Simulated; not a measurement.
# AcS (NiAs type): how the settings move a single-point run

Aim: see which settings change the result for AcS (NiAs type), by how much, and at what cost.

Computed with an electronic-structure code (reference: DFT PBEsol, scalar-relativistic, plane waves, PAW, unless a step's input says otherwise).

1 further run of the same task is left out (it didn't finish).

### 1 The structure to begin with

Symmetry: P6_3/mmc, No. 194, hexagonal system. Conventional cell: a = 4.091 Å, b = 4.091 Å, c = 7.686 Å, α = 90.00°, β = 90.00°, γ = 120.00°. Around Ac (site symmetry -3m) lie 6 S at 3.04 Å. Around S (site symmetry -6m2) lie 6 Ac at 3.04 Å.

Coordinates:

```
CELL_PARAMETERS angstrom
4.09110 0.00000 0.00000
-2.04555 3.54300 0.00000
0.00000 0.00000 7.68597
ATOMIC_POSITIONS crystal
Ac 0.00000 0.00000 0.00000
Ac 0.00000 0.00000 0.50000
S 0.33333 0.66667 0.25000
S 0.66667 0.33333 0.75000
```

### 2 Reference

Contents of input.yaml:

```yaml
crystal:
  lattice:
    - [4.0911015405, 0.0, 0.0]
    - [-2.0455507703, 3.5429978636, 0.0]
    - [0.0, 0.0, 7.6859713383]
  atoms:
    - { symbol: Ac, position: [0.0, 0.0, 0.0] }
    - { symbol: Ac, position: [0.0, 0.0, 0.5] }
    - { symbol: S, position: [0.3333333333, 0.6666666667, 0.25] }
    - { symbol: S, position: [0.6666666667, 0.3333333333, 0.75] }
basis:
  ecutwfc: 600
  ecutrho_ratio: 5
kpoints:
  mp_grid: { grid: [10, 10, 4] }
  band_path:
    path:
      - [[0.0, 0.0, 0.0], [0.5, 0.0, 0.0], [0.33333333, 0.33333333, 0.0], [0.0, 0.0, 0.0], [0.0, 0.0, 0.5], [0.5, 0.0, 0.5], [0.33333333, 0.33333333, 0.5], [0.0, 0.0, 0.5]]
      - [[0.5, 0.0, 0.5], [0.5, 0.0, 0.0]]
      - [[0.33333333, 0.33333333, 0.5], [0.33333333, 0.33333333, 0.0]]
    npoints: 14
hamiltonian:
  xc: pbesol
scf:
  occupations: { method: gaussian, width: 0.05 }
  n_extra_bands: 19
output:
  forces: true
  stress: true
  eigenvalues: true
  populations: true
  hubbard: { sites: [{ species: Ac, l: f }] }
  dos: { projected: true, de: 0.02, nscf_kmesh: { grid: [15, 15, 6] } }
  bader: false
  write_density: true
  write_potential: true
  elf: true
  volumetric_format: npy
```

The run is started by

```
$ dft run input.yaml --threads 4 --pin off --max-ram 4096MiB --backend cpu --events-out ev --progress --plain --runs-dir out
```

From the output:

```text
[...]
Basis set: ecut = 600 eV, 3745 PW (Γ), exchange–correlation on 80×80×144 points (8 copies of the dense FFT grid, shifted against one another)
[...]
k-points: 42 of 400
[...]
SCF iter   1: F=—  HF=-33494.721784 eV  |F-HF|=—  |Δ(HF+E_count)|=         —  Δρ=3.04e-2  dr2=1.87e0  ethr=3.10e-3  ⟨swp⟩=9.2  Hψ=11407  notcnv=0  defer=193
preconditioner: auto → Resta (q_TF=auto, 2.418 Å⁻¹)  ε∞=3.1  [insulator: Δε(μ)=0.059 eV  Ē_g=13.145 eV  σ=0.050 eV  W_gap=0.59  n_scr=34 (ndim 8)  ℏωp=19.3 eV  f_vac=0.000  D(μ)=0.91/eV (n_scr^D=2)  ε∞_Penn≈3.1]
SCF iter   2: F=—  HF=-33494.180972 eV  |F-HF|=—  |Δ(HF+E_count)|=   5.41e-1  Δρ=1.22e-2  dr2=2.65e-1  ethr=3.10e-3  ⟨swp⟩=3.1  Hψ=2899  notcnv=0  defer=539
[...]
SCF iter   7: F=—  HF=-33494.087964 eV  |F-HF|=—  |Δ(HF+E_count)|=   2.03e-5  Δρ=1.74e-5  dr2=4.59e-7  ethr=1.11e-8  ⟨swp⟩=2.0  Hψ=2245  notcnv=0  defer=539
SCF iter   8: F=-33494.087964 eV  HF=-33494.087964 eV  |F-HF|=1.31e-10  |Δ(HF+E_count)|=   8.01e-8  Δρ=3.29e-6  dr2=1.53e-8  ethr=1.85e-10  ⟨swp⟩=18.4  Hψ=17130  notcnv=0
[...]
SCF converged after 8 iterations
Free energy (F): -33494.087964 eV
[...]
E sigma→0 (E₀):  -33494.087380 eV
[...]
Fermi energy:    13.366762 eV
[...]
  P = ⅓ Tr σ = -0.0002 GPa (-0.002 kbar)
[...]
```

It took 45 s on 4 threads of Arm Neoverse N1, shared host; peak memory 1.1 GiB.

### 3 Changing settings: basis.precision f64, xc lda, eigensolver.kind davidson

Contents of input.yaml:

```yaml
crystal:
  lattice:
    - [4.091101540538, 2.886744550281e-11, 0.0]
    - [-2.045550770294, 3.542997863553, 0.0]
    - [0.0, 0.0, 7.6859713383]
  atoms:
    - { symbol: Ac, position: [0.0, 0.0, 0.0] }
    - { symbol: Ac, position: [0.0, 0.0, 0.5] }
    - { symbol: S, position: [0.3333333333333, 0.6666666666667, 0.25] }
    - { symbol: S, position: [0.6666666666667, 0.3333333333333, 0.75] }
basis:
  ecutwfc: 600
  ecutrho_ratio: 5
  precision: f64
kpoints:
  mp_grid: { grid: [10, 10, 4] }
hamiltonian:
  xc: lda
scf:
  occupations: { method: gaussian, width: 0.05 }
  eigensolver: { kind: davidson }
output:
  forces: true
  stress: true
  write_density: true
  write_potential: true
  elf: true
  volumetric_format: npy
```

The run is started by

```
$ dft run input.yaml --threads 4 --pin off --max-ram 4096MiB --backend cpu --events-out ev --progress --plain --runs-dir out
```

Log, shortened:

```text
Warning: RAYON_NUM_THREADS=4 ignored (pool sized by the plan → 4); use --threads N
[...]
Pseudopotentials: kind: paw
Pseudopotential: Ac, paw, valence charge 21, recommended cutoff 590 eV (normal), Ac.paw
Pseudopotential: S, paw, valence charge 6, recommended cutoff 420 eV (normal), S.paw
Functional definition: SPW92
[...]
Crystal: 4 atoms, lattice volume = 111.406 Å³
Basis set: ecut = 600 eV, 3745 PW (Γ)
Bands: 33, of which v1, the nominal top of the filled ones, is band 27 counted from 1 (26 counted from 0)
Symmetry: 24 space group operations
Space group: P63/mmc (ITA 194), of the structure as read, at distance tolerance 4.8e-5 Å
k-points: 42 of 400
[...]
SCF iter   1: F=—  HF=-33099.446342 eV  |F-HF|=—  |Δ(HF+E_count)|=         —  Δρ=2.75e-2  dr2=1.52e0  ethr=1.00e-1  ⟨swp⟩=6.5  Hψ=3964  notcnv=0
[...]
SCF iter   8: F=-33099.162019 eV  HF=-33099.162019 eV  |F-HF|=7.51e-9  |Δ(HF+E_count)|=   7.15e-9  Δρ=5.42e-6  dr2=4.41e-8  ethr=1.43e-9  ⟨swp⟩=4.4  Hψ=3536  notcnv=0  defer=3
the search or the solves at the SCF's close seem to have found levels that the self-consistency loop had missed (the run counts 3). By its estimate they hold under 1e-12 electrons; where the run keeps them, the occupations were computed again with them
[...]
SCF converged after 8 iterations
Free energy (F): -33099.162019 eV
[...]
E sigma→0 (E₀):  -33099.161463 eV
Entropy (-TS):   -0.001113 eV (-0.278 meV/atom)
Fermi energy:    13.234469 eV
[...]
--- Forces (eV/Å), atoms counted from 1 ---
  atom   1  Ac     0.00000000     0.00000000     0.00000000
  atom   2  Ac    -0.00000000     0.00000000    -0.00000000
  atom   3  S     -0.00000000     0.00000000    -0.00000000
  atom   4  S      0.00000000    -0.00000000     0.00000000
[...]
--- Stress (GPa, compression-positive) ---
       -1.312039      -0.000000      -0.000000
       -0.000000      -1.312039      -0.000000
       -0.000000      -0.000000      -1.709783
  P = ⅓ Tr σ = -1.4446 GPa (-14.446 kbar)
--- Band table (eV; the first three rows and the last of 42) ---
[...]
```

It took 14 s on 4 threads of Arm Neoverse N1, shared host; peak memory 0.74 GiB.

Total energies don't compare across a change of functional; the pressure goes from 0.0 to -1.4 GPa. At this fixed cell a lower pressure means that this functional prefers a smaller volume than the reference.

### 4 Changing settings: ecutrho_ratio 12, xc pbe, lower_state_search light

Contents of input.yaml:

```yaml
crystal:
  lattice:
    - [4.091101540538, 2.886744550281e-11, 0.0]
    - [-2.045550770294, 3.542997863553, 0.0]
    - [0.0, 0.0, 7.6859713383]
  atoms:
    - { symbol: Ac, position: [0.0, 0.0, 0.0] }
    - { symbol: Ac, position: [0.0, 0.0, 0.5] }
    - { symbol: S, position: [0.3333333333333, 0.6666666666667, 0.25] }
    - { symbol: S, position: [0.6666666666667, 0.3333333333333, 0.75] }
basis:
  ecutwfc: 600
  ecutrho_ratio: 12
kpoints:
  mp_grid: { grid: [10, 10, 4] }
hamiltonian:
  xc: pbe
scf:
  occupations: { method: gaussian, width: 0.05 }
  lower_state_search: light
output:
  forces: true
  stress: true
```

The run is started by

```
$ dft run input.yaml --threads 4 --pin off --max-ram 4096MiB --backend cpu --events-out ev --progress --plain --runs-dir out
```

Log, shortened:

```text
Warning: RAYON_NUM_THREADS=4 ignored (pool sized by the plan → 4); use --threads N
[...]
[... 3 set-up lines as earlier in the session ...]
Functional definition: PBE
[...]
Crystal: 4 atoms, lattice volume = 111.406 Å³
Basis set: ecut = 600 eV, 3745 PW (Γ), exchange–correlation on 120×120×216 points (8 copies of the dense FFT grid, shifted against one another)
Bands: 32, of which v1, the nominal top of the filled ones, is band 27 counted from 1 (26 counted from 0)
[... 2 set-up lines as earlier in the session ...]
k-points: 42 of 400
[...]
SCF iter   1: F=—  HF=-33881.056546 eV  |F-HF|=—  |Δ(HF+E_count)|=         —  Δρ=2.85e-2  dr2=1.59e0  ethr=3.10e-3  ⟨swp⟩=11.5  Hψ=7384  notcnv=0
[...]
SCF iter   8: F=-33880.538610 eV  HF=-33880.538610 eV  |F-HF|=1.13e-8  |Δ(HF+E_count)|=   4.65e-7  Δρ=6.03e-6  dr2=4.99e-8  ethr=1.85e-10  ⟨swp⟩=12.9  Hψ=8175  notcnv=0
[...]
SCF converged after 8 iterations
Free energy (F): -33880.538610 eV
[...]
E sigma→0 (E₀):  -33880.537955 eV
Entropy (-TS):   -0.001309 eV (-0.327 meV/atom)
Fermi energy:    13.540328 eV
[...]
--- Forces (eV/Å), atoms counted from 1 ---
  atom   1  Ac     0.00000000    -0.00000000    -0.00000000
  atom   2  Ac     0.00000000    -0.00000000     0.00000000
  atom   3  S     -0.00000000     0.00000000    -0.00000000
  atom   4  S      0.00000000    -0.00000000     0.00000000
[...]
--- Stress (GPa, compression-positive) ---
        2.894030      -0.000000      -0.000000
       -0.000000       2.894030      -0.000000
       -0.000000      -0.000000       3.112467
  P = ⅓ Tr σ = 2.9668 GPa (29.668 kbar)
```

Wall time 11 s (4 threads of Arm Neoverse N1, shared host); peak memory 1.4 GiB.

Total energies don't compare across a change of functional; the pressure goes from 0.0 to 3.0 GPa. The numerical grids and search for lower states changed too.

### 5 Changing settings: symmetry.detect false, xc_grid 1

Contents of input.yaml:

```yaml
crystal:
  lattice:
    - [4.091101540538, 2.886744550281e-11, 0.0]
    - [-2.045550770294, 3.542997863553, 0.0]
    - [0.0, 0.0, 7.6859713383]
  atoms:
    - { symbol: Ac, position: [0.0, 0.0, 0.0] }
    - { symbol: Ac, position: [0.0, 0.0, 0.5] }
    - { symbol: S, position: [0.3333333333333, 0.6666666666667, 0.25] }
    - { symbol: S, position: [0.6666666666667, 0.3333333333333, 0.75] }
  symmetry: { detect: false }
basis:
  ecutwfc: 600
  ecutrho_ratio: 5
  xc_grid: 1
kpoints:
  mp_grid: { grid: [10, 10, 4] }
hamiltonian:
  xc: pbesol
scf:
  occupations: { method: gaussian, width: 0.05 }
output:
  forces: true
  stress: true
```

The run is started by

```
$ dft run input.yaml --threads 4 --pin off --max-ram 4096MiB --backend cpu --events-out ev --progress --plain --runs-dir out
```

Log, shortened:

```text
Warning: RAYON_NUM_THREADS=4 ignored (pool sized by the plan → 4); use --threads N
[...]
[... 3 set-up lines as earlier in the session ...]
Functional definition: PBEsol
[...]
Crystal: 4 atoms, lattice volume = 111.406 Å³
Basis set: ecut = 600 eV, 3745 PW (Γ)
Bands: 32, of which v1, the nominal top of the filled ones, is band 27 counted from 1 (26 counted from 0)
Symmetry: 1 space group operations
k-points: 204 of 400 (time reversal used)
[...]
SCF iter   1: F=—  HF=-33494.721930 eV  |F-HF|=—  |Δ(HF+E_count)|=         —  Δρ=3.04e-2  dr2=1.86e0  ethr=3.10e-3  ⟨swp⟩=11.9  Hψ=36817  notcnv=0
[...]
SCF iter   8: F=-33494.087960 eV  HF=-33494.087960 eV  |F-HF|=9.60e-10  |Δ(HF+E_count)|=   6.65e-8  Δρ=4.97e-6  dr2=3.77e-8  ethr=1.85e-10  ⟨swp⟩=13.1  Hψ=38537  notcnv=0
[...]
SCF converged after 8 iterations
Free energy (F): -33494.087960 eV
[...]
E sigma→0 (E₀):  -33494.087377 eV
Entropy (-TS):   -0.001167 eV (-0.292 meV/atom)
Fermi energy:    13.366758 eV
[...]
--- Forces (eV/Å), atoms counted from 1 ---
  atom   1  Ac     0.00000019     0.00000044    -0.00000314
  atom   2  Ac    -0.00000017     0.00000084     0.00000318
  atom   3  S      0.00000151    -0.00000088     0.00000004
  atom   4  S     -0.00000151     0.00000090    -0.00000006
[...]
--- Stress (GPa, compression-positive) ---
        0.041198       0.000004       0.000000
        0.000004       0.041202       0.000000
        0.000000       0.000000      -0.082924
  P = ⅓ Tr σ = -0.0002 GPa (-0.002 kbar)
```

Wall time 52 s (4 threads of Arm Neoverse N1, shared host); peak memory 1.3 GiB.

Changing the use of symmetry and numerical grids leaves the energy as it was (0.0 meV/atom).

### 6 Side by side

| run | ending | energy change | pressure (GPa) | gap (eV) | force (eV/Å) | cycles | time |
| --- | --- | --- | --- | --- | --- | --- | --- |
| reference | converged | 0 | 0.0 | 0.00 | 0.00 | 8 | 45 s |
| 1: basis.precision f64, xc lda, eigensolver.kind davidson | converged | not comparable | -1.4 | 0.00 | 0.00 | 8 | 14 s |
| 2: ecutrho_ratio 12, xc pbe, lower_state_search light | converged | not comparable | 3.0 | 0.00 | 0.00 | 8 | 11 s |
| 3: symmetry.detect false, xc_grid 1 | converged | 0.0 meV/atom | 0.0 | 0.00 | 0.00 | 8 | 52 s |

Times don't compare one to one where runs were asked for different outputs or read a saved state (see the inputs); cycles may leave out searches for a lower state.

Residual by cycle in the longest SCF loop of each run; runs are numbered as in the table. The quantity is the density residual dr2, in eV.

| cycle | reference | run 1 | run 2 | run 3 |
| --- | --- | --- | --- | --- |
| 1 | 1.87 | 1.52 | 1.59 | 1.86 |
| 2 | 0.265 | 0.35 | 0.32 | 0.313 |
| 3 | 0.0547 | 0.0349 | 0.0466 | 0.0506 |
| 4 | 0.00279 | 0.00348 | 0.00277 | 0.00262 |
| 5 | 1.2e-4 | 1.4e-4 | 1.5e-4 | 1.0e-4 |
| 6 | 6.0e-6 | 1.2e-5 | 1.7e-5 | 7.6e-6 |
| 7 | 4.6e-7 | 7.7e-7 | 1.0e-6 | 5.8e-7 |
| 8 | 1.5e-8 | 4.4e-8 | 5.0e-8 | 3.8e-8 |

«symmetry.detect false, xc_grid 1» leaves the energy as it was. The pressure spans -1.4 to 3.0 GPa over the reference and the converged variants.
